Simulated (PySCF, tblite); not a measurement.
# C₄H₈F₃Ge radical: geometry, infrared bands and EPR parameters

Aim: predict the infrared bands and EPR parameters of C₄H₈F₃Ge radical (`F[CH]C[CH2][GeH2][CH](F)F`).

Programs: tblite 0.8.0 and PySCF 2.14.0, with density-fitted response routines of our own. Each step states its level of theory. These are calculated values for one molecule in the gas phase, unless marked as measured. Atoms are numbered from 0 throughout.

## (1) The molecule as given

16 atoms, charge 0, multiplicity 2; geometry from: force field or distance geometry start.

Bonds of the start (Å): F0–C1 1.38, C1–C2 1.50, C2–C3 1.49, C3–Ge4 1.93, Ge4–C5 1.96, C5–F6 1.38, C5–F7 1.37, C1–H8 1.09, C2–H9 1.12, C2–H10 1.13, C3–H11 1.13, C3–H12 1.11, Ge4–H13 1.57, Ge4–H14 1.53, C5–H15 1.09.

## (2) Optimising the geometry with GFN2-xTB

Job settings and geometry (Å):

```
{"job": {"kind": "relax", "xc": "GFN2-xTB", "basis": "xTB"}, "charge": 0, "multiplicity": 2}
F     -0.696000    -1.464700     0.948200
C     -1.959400    -0.915300     0.834800
C     -1.918600     0.127500    -0.245700
C     -0.560200     0.231900    -0.851300
Ge     0.835200     0.699700     0.395800
C      2.434400    -0.252700    -0.224700
F      2.087600    -1.587900    -0.202800
F      3.542100     0.002600     0.542900
H     -2.285600    -0.491200     1.789100
H     -2.289400     1.120100     0.128400
H     -2.698500    -0.224400    -0.984900
H     -0.307400    -0.771600    -1.314300
H     -0.516300     0.942400    -1.698700
H      1.231200     2.212700     0.292700
H      0.526300     0.367000     1.856000
H      2.567000     0.012900    -1.277100
```

On the command line:

```
$ OMP_NUM_THREADS=1 python probes_run.py task.json out
```

The driver reads the jobs from task.json and runs them one after another.

The program printed:

```text
step      E/eV     max force
  0    -779.63884    2.161
  1    -779.88522    1.306
  2    -780.00740    0.622
  3    -780.06817    0.560
  4    -780.10503    0.510
  5    -780.12255    0.288
  6    -780.13478    0.250
  7    -780.14600    0.344
  8    -780.15657    0.352
  9    -780.16409    0.214
 10    -780.16966    0.191
 11    -780.17426    0.180
 12    -780.17840    0.206
 13    -780.18170    0.148
 14    -780.18416    0.135
 15    -780.18676    0.180
 16    -780.18995    0.180
 17    -780.19282    0.157
 18    -780.19477    0.125
 19    -780.19634    0.100
 20    -780.19819    0.152
 21    -780.20046    0.203
 22    -780.20245    0.165
 23    -780.20359    0.077
 24    -780.20431    0.072
 25    -780.20509    0.075
 26    -780.20606    0.104
 27    -780.20707    0.087
 28    -780.20802    0.088
 29    -780.20899    0.089
 30    -780.21016    0.107
 31    -780.21142    0.102
 32    -780.21241    0.060
 33    -780.21312    0.063
 34    -780.21378    0.058
 35    -780.21454    0.073
 36    -780.21529    0.056
 37    -780.21588    0.047
 38    -780.21637    0.057
 39    -780.21696    0.064
 40    -780.21773    0.068
 41    -780.21853    0.065
 42    -780.21914    0.059
 43    -780.21960    0.053
 44    -780.22011    0.066
 45    -780.22085    0.066
 46    -780.22187    0.086
 47    -780.22298    0.078
 48    -780.22393    0.099
 49    -780.22484    0.132
 50    -780.22616    0.131
 51    -780.22787    0.105
 52    -780.22981    0.085
 53    -780.23078    0.089
 54    -780.23206    0.100
 55    -780.23354    0.131
 56    -780.23520    0.188
 57    -780.23764    0.113
 58    -780.23884    0.068
 59    -780.23934    0.055
 60    -780.23967    0.047
 61    -780.24012    0.044
 62    -780.24046    0.056
 63    -780.24091    0.051
 64    -780.24133    0.039
 65    -780.24161    0.039
 66    -780.24194    0.041
 67    -780.24229    0.045
 68    -780.24261    0.040
 69    -780.24285    0.038
 70    -780.24305    0.035
 71    -780.24327    0.040
 72    -780.24352    0.038
 73    -780.24375    0.036
 74    -780.24389    0.030
 75    -780.24398    0.024
 76    -780.24406    0.024
 77    -780.24416    0.034
 78    -780.24430    0.035
 79    -780.24442    0.027
 80    -780.24455    0.026
 81    -780.24469    0.033
 82    -780.24487    0.055
 83    -780.24514    0.069
 84    -780.24547    0.063
 85    -780.24578    0.046
 86    -780.24599    0.038
 87    -780.24611    0.037
 88    -780.24623    0.033
 89    -780.24642    0.046
 90    -780.24666    0.047
 91    -780.24690    0.042
 92    -780.24707    0.027
 93    -780.24717    0.027
 94    -780.24728    0.027
 95    -780.24736    0.021
 96    -780.24742    0.019
 97    -780.24745    0.016
 98    -780.24749    0.017
 99    -780.24751    0.015
100    -780.24753    0.008
```

The steps of the relaxation: (not every step is listed)

```tsv
step	energy from step 0 (eV)	largest force (eV/Å)
0	0.0000	2.1611
1	-0.2464	1.3058
2	-0.3686	0.6223
3	-0.4293	0.5603
4	-0.4662	0.5101
5	-0.4837	0.2877
6	-0.4959	0.2504
7	-0.5072	0.3440
8	-0.5177	0.3517
16	-0.5511	0.1801
24	-0.5655	0.0718
32	-0.5736	0.0604
40	-0.5789	0.0684
48	-0.5851	0.0990
56	-0.5964	0.1879
64	-0.6025	0.0387
72	-0.6047	0.0382
80	-0.6057	0.0265
88	-0.6074	0.0333
95	-0.6085	0.0212
96	-0.6086	0.0185
97	-0.6086	0.0155
98	-0.6087	0.0166
99	-0.6087	0.0151
100	-0.6087	0.0083
```

Distances of close pairs at the start and the end, largest changes first:

```tsv
bond	before (Å)	after (Å)	change (Å)
C3–Ge4	1.929	1.995	+0.065
Ge4–H13	1.567	1.510	-0.057
Ge4–C5	1.962	2.007	+0.045
C3–H11	1.134	1.091	-0.042
C2–C3	1.491	1.528	+0.037
C2–H10	1.131	1.095	-0.036
Ge4–H14	1.529	1.493	-0.036
F0–C1	1.382	1.351	-0.031
```

The end geometry stands in the next job.

## (3) Vibrational analysis with GFN2-xTB

Job settings and geometry (Å):

```
{"job": {"kind": "ir", "xc": "GFN2-xTB", "basis": "xTB"}, "charge": 0, "multiplicity": 2}
F     -0.894504    -1.249416     1.450910
C     -2.038562    -0.923913     0.810456
C     -1.957797     0.185519    -0.154461
C     -0.600385     0.214413    -0.855360
Ge     0.924421     0.759155     0.309304
C      2.544840    -0.259604    -0.293162
F      2.327047    -1.597212    -0.181858
F      3.596498     0.030679     0.520153
H     -2.925871    -1.223470     1.338218
H     -2.121603     1.153981     0.348661
H     -2.768330     0.070226    -0.881067
H     -0.389578    -0.775136    -1.264385
H     -0.642195     0.912378    -1.692957
H      1.267909     2.210372     0.072715
H      0.794323     0.574602     1.785563
H      2.876189    -0.073631    -1.324141
```

The program printed:

```text
mode    cm-1     km/mol
  1     -33.2      0.19
  2      23.8      0.85
  3      54.7      1.10
  4      86.0      1.66
  5     123.8      9.77
  6     205.5      3.37
  7     228.8     11.42
  8     236.3      2.71
  9     262.4      6.43
 10     341.9     22.30
 11     411.9     43.54
 12     495.1      1.75
 13     538.4     20.62
 14     546.2     27.11
 15     565.2      6.70
 16     637.8     43.44
 17     668.4    211.53
 18     800.1     66.79
 19     853.1    150.06
 20     901.3      5.99
 21     963.4     18.16
 22     996.8    162.28
 23    1054.0     13.11
 24    1062.7     82.44
 25    1097.1      0.50
 26    1147.2     44.53
 27    1164.5      6.92
 28    1212.6     35.71
 29    1250.3      5.10
 30    1270.2      3.99
 31    1284.4     55.78
 32    1312.8     21.96
 33    1440.3      2.54
 34    1448.2      4.42
 35    1949.3    324.67
 36    2064.0    323.84
 37    2794.9     25.21
 38    2877.7     44.84
 39    2941.0     27.98
 40    2964.3     31.04
 41    2972.8     20.57
 42    3118.6     24.73
```

The strongest bands and the atoms that carry them (share of the mass-weighted mode):

```tsv
cm⁻¹	km/mol	atoms
668	211.5	H14 57 %, H13 27 %
800	66.8	C3 31 %, H12 25 %, H11 19 %
853	150.1	H14 47 %, H13 45 %
997	162.3	C5 62 %, F7 18 %, F6 17 %
1063	82.4	C5 54 %, F6 19 %, F7 18 %
1284	55.8	C1 41 %, H8 25 %, H10 13 %
1949	324.7	H13 92 %
2064	323.8	H14 92 %
```

## (4) EPR parameters: B3LYP/def2-TZVP-core+pcH-1

Settings changed since step 3:

```diff
@@ -1,2 +1,2 @@
-{"job": {"kind": "ir", "xc": "GFN2-xTB", "basis": "xTB"}, "charge": 0, "multiplicity": 2}
+{"job": {"kind": "epr", "basis": "pcH-1"}, "charge": 0, "multiplicity": 2}
 F     -0.894504    -1.249416     1.450910
```

With the program's defaults for keys left out, this is: UKS B3LYP, def2-TZVP-core on Ge, pcH-1 on C F H, non-relativistic, mean-field spin-orbit, GIAO.

The program printed:

```text
UKS, coarse grid
  cycle   1  E = -2533.61006907  |g| = 1.43e+00
  cycle   2  E = -2533.42937300  |g| = 1.24e+00
  cycle   3  E = -2533.72297110  |g| = 4.36e-01
  cycle   4  E = -2533.77322404  |g| = 9.92e-02
  cycle   5  E = -2533.77528654  |g| = 1.74e-02
  cycle   6  E = -2533.77535566  |g| = 5.51e-03
  cycle   7  E = -2533.77536646  |g| = 1.82e-03
  cycle   8  E = -2533.77536740  |g| = 5.66e-04
UKS, final grid
  cycle   1  E = -2533.77540812  |g| = 5.58e-04
  cycle   2  E = -2533.77540804  |g| = 7.99e-04
  cycle   3  E = -2533.77540824  |g| = 7.41e-05
  cycle   4  E = -2533.77540824  |g| = 4.27e-05
  cycle   5  E = -2533.77540824  |g| = 1.77e-05
E = -2533.77540824 Eh   <S^2> = 0.7534 (exact 0.7500)
g shifts (ppm)      1          2          3
  rmc          -194       -194       -194
  gc              0         29         37
  oz_so        -112       1986       2783
  total        -305       1821       2626
hyperfine (MHz)  atom isotope    a_iso     a_fc   dipolar eigenvalues
    0   19F     165.23     164.67   -264.94   -226.11    491.05
    1   13C     167.68     167.61    -85.51    -82.85    168.35
    2   13C     -23.98     -24.00     -2.12     -1.42      3.55
    3   13C      17.85      17.85     -1.73     -1.48      3.20
    4  73Ge       0.08       0.09     -0.13      0.01      0.12
    5   13C       0.06       0.06     -0.19     -0.19      0.38
    6   19F       0.03       0.03     -0.87     -0.86      1.73
    7   19F      -0.20      -0.20     -0.44     -0.29      0.73
    8    1H     -48.76     -48.81    -38.03     -2.37     40.40
    9    1H     144.29     144.29     -5.32     -2.64      7.96
   10    1H      41.18      41.18     -5.84     -5.04     10.88
   11    1H      -1.62      -1.62     -4.30     -3.27      7.57
   12    1H      -1.70      -1.71     -2.02     -1.71      3.74
   13    1H       0.03       0.03     -0.80     -0.71      1.51
   14    1H      -0.38      -0.38     -2.04     -1.77      3.80
   15    1H       0.09       0.09     -0.49     -0.47      0.97
```

It took 4 min on 1 thread of Arm Neoverse V1, shared host; peak memory 1.5 GiB.

Principal g values 2.00201, 2.00414, 2.00495; g(iso) = 2.00370, against 2.00232 for a free electron.

Mean a(iso) over the nuclei that a row names, and the largest dipolar term of the row (other rows stand at the frozen geometry):

```tsv
nuclei	isotope	a(iso) (MHz)	a(iso) (G, at g = 2.0023)	largest dipolar term (MHz)
C1	13C	167.7	59.8	168.4
F0	19F	165.2	59.0	491.1
H9, H10	1H	92.7	33.1	10.9
H8	1H	-48.8	-17.4	40.4
C2	13C	-24.0	-8.6	3.5
C3	13C	17.8	6.4	3.2
H11, H12	1H	-1.7	-0.6	7.6
H13, H14	1H	-0.2	-0.1	3.8
H15	1H	0.1	0.0	1.0
F6, F7	19F	-0.1	0.0	1.7
Ge4	73Ge	0.1	0.0	-0.1
C5	13C	0.1	0.0	0.4
```

Mulliken spin populations:

F0 0.07; C1 0.95; C2 -0.07; C3 0.01; Ge4 0.00; C5 0.00; F6 0.00; F7 0.00; H8 -0.04; H9 0.07; H10 0.01; H11 0.00; H12 0.00; H13 0.00; H14 0.00; H15 0.00

In first order the couplings over 0.8 MHz of 19F, 1H give 36 distinct lines over 143.7 G, if the averaged nuclei exchange fast; the same motion can average rows kept apart here too.

The fields below are evaluated on a grid from the run's orbitals.

ELF in a plane through or near 7 of the atoms.

Ten even steps from ' ' (0.00) to '@' (1.00):
```
                                                        
                                                        
                                                        
                          ::%%##--                      
                          ##@@@@##                      
                        ..%%@@@@##    ..--::            
          ..==::        ..**@@@@++..--%%@@%%==          
          ::####--......--**====**++##@@@@@@**          
            ++%%**++==::==%%::--@@++::@@@@%%==          
            --**++%%##----####**%%--::****--            
      ..==++++::==%%%%--::==--..::##@@##::              
      ::**%%##++--++--....      ..++--::++**--          
      ..++##++::....        ==##**++##--@@@@@@--        
        ::++::    ..        ##%%++##--%%@@@@@@++        
                            **%%%%##..::@@@@@@..        
                            ::**##**..  --##==          
                              ::--::                    
                                                        
                                                        
                                                        
```
The map spans 12.3 Å across and 9.1 Å up, centred on the molecule. Atoms in the plane (x, y in Å): F0 (1.1, -1.8), C1 (2.1, -1.0), C2 (1.9, 0.4), C3 (0.5, 0.8), C5 (-2.5, -0.2), H8 (3.1, -1.5), H12 (0.4, 1.9).

log10 of the density (e/Å³) in the same plane.

Ten even steps from '0' (-4.0) to '9' (1.3):
```
0000000000000000000000000000
0000000000000000000000000000
0000000000001222210000000000
0000000000112344321110000000
0000000111223455433222100000
0000012222334576544443200000
0000134444445677656654310000
0001245555556688777765420000
0002356666666788778775421000
0013456777666777788765420000
0024577897766666677765421000
0024678777655555678776431000
0024577666554467779877531000
0013455555543478987777531000
0001234444333468876665421000
0000012222212356765444320000
0000000000000244544322200000
0000000000000023332111000000
0000000000000000000000000000
0000000000000000000000000000
```
The map spans 12.3 Å across and 9.1 Å up, centred on the molecule. Atoms in the plane (x, y in Å): F0 (1.1, -1.8), C1 (2.1, -1.0), C2 (1.9, 0.4), C3 (0.5, 0.8), C5 (-2.5, -0.2), H8 (3.1, -1.5), H12 (0.4, 1.9).

On the surface of density 0.002 e/bohr³ the electrostatic potential runs from -1.05 V near F6 to 1.26 V near H15.

The spin density lies nearest to C1 66 %; F0 11 %; H8 9 %; H9 7 %.

## (5) Results

| quantity | value |
| --- | --- |
| strongest single infrared mode (GFN2-xTB) | 1949 cm⁻¹, 325 km/mol |
| zero-point energy (GFN2-xTB) | 66.3 kcal/mol |
| g(iso) (B3LYP) | 2.00370 |
| ⟨S²⟩ | 0.753 (exact 0.75) |
| largest a(iso) (averaged by class) | 13C on C1, 167.7 MHz |
| potential on the surface of density 0.002 e/bohr³, 1st and 99th percentile | -1.05 V and 1.26 V |

**Reading.** The optimisation took 100 steps and gained 0.609 eV; among the close pairs (by a distance rule), C3–Ge4 changed most, from 1.929 to 1.995 Å. The lowest mode is imaginary (33i cm⁻¹), so the xTB geometry is not a minimum: the zero-point energy counts the real modes alone, and all values at this geometry belong to a saddle point. The strongest single mode, at 1949 cm⁻¹, moves mainly H13. GFN2-xTB is a fitted tight-binding method: band positions and strengths are rough. Its intensities can rank the bands wrongly. C1 carries the largest spin population, 0.95 e. The isotropic g lies 1.4 ppt above the free-electron value. The hyperfine terms hold no scalar relativity, which the heavier nuclei need. These values are for one conformer; the search (at its own cheap level) found 2 more, at 0.61, 1.24 kcal/mol, and measured spectra average over such forms.
